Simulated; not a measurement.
# MgSiS2: the cost of one run

Method: DFT PBE, scalar-relativistic, plane waves, PAW.

2 further runs of the same task are left out: 1 that didn't finish, 1 set aside as unsound or not needed.

### Step 1. Starting point

It takes space group P3m1 (No. 156, trigonal). The conventional cell has a = 3.606 Å, b = 3.606 Å, c = 5.228 Å, α = 90.00°, β = 90.00°, γ = 120.00°. Around Mg (site symmetry 3m) lie 6 S at 2.35 Å. Si (site symmetry 3m) is surrounded by 4 S at 2.19 to 2.24 Å. S (site symmetry 3m) has 3 Si at 2.24 Å and 3 Mg at 2.35 Å in its first shell of neighbours. S (site symmetry 3m) has 1 Si at 2.19 Å and 3 Mg at 2.35 Å in its first shell of neighbours.

Coordinates:

```cif
data_structure
_symmetry_space_group_name_H-M 'P 1'
_symmetry_Int_Tables_number 1
_cell_length_a 3.6063
_cell_length_b 3.6063
_cell_length_c 5.2276
_cell_angle_alpha 90.000
_cell_angle_beta 90.000
_cell_angle_gamma 120.000
_cell_volume 58.88
loop_
_atom_site_label
_atom_site_type_symbol
_atom_site_fract_x
_atom_site_fract_y
_atom_site_fract_z
_atom_site_occupancy
Mg1 Mg 0.33333 0.66667 0.78958 1
Si1 Si 0.00000 0.00000 0.16018 1
S1 S 0.66667 0.33333 0.00000 1
S2 S 0.00000 0.00000 0.57916 1
```

Recipe of the guess: Mg between sheets of the CdS2 type, stage 1 (P3m1, No. 156). The dimensions are guesses.

### Step 2. The guess as it stands, on a coarse mesh

input.yaml reads:

```yaml
crystal:
  lattice:
    - [3.60630921, 0.0, 0.0]
    - [-1.8031546, 3.12315539, 0.0]
    - [0.0, 0.0, 5.22758528]
  atoms:
    - { symbol: Mg, position: [0.33333333, 0.66666667, 0.7895778] }
    - { symbol: Si, position: [0.0, 0.0, 0.16017634] }
    - { symbol: S, position: [0.66666667, 0.33333333, 0.0] }
    - { symbol: S, position: [0.0, 0.0, 0.5791556] }
basis:
  ecutwfc: 420
kpoints:
  mp_grid: { grid: [6, 6, 4] }
hamiltonian:
  xc: pbe
scf:
  occupations: { method: gaussian, width: 0.1 }
  lower_state_search: "off"
output:
  forces: true
  stress: true
  eigenvalues: true
```

Launch:

```bash
dft run input.yaml --threads 1 --pin off --max-ram 2560MiB --backend cpu --events-out ev --progress --plain --runs-dir out
```

What time and memory should one allow on 1 thread of Arm Neoverse N1, shared host?

About 4.3 s, with a peak of 0.3 GiB.
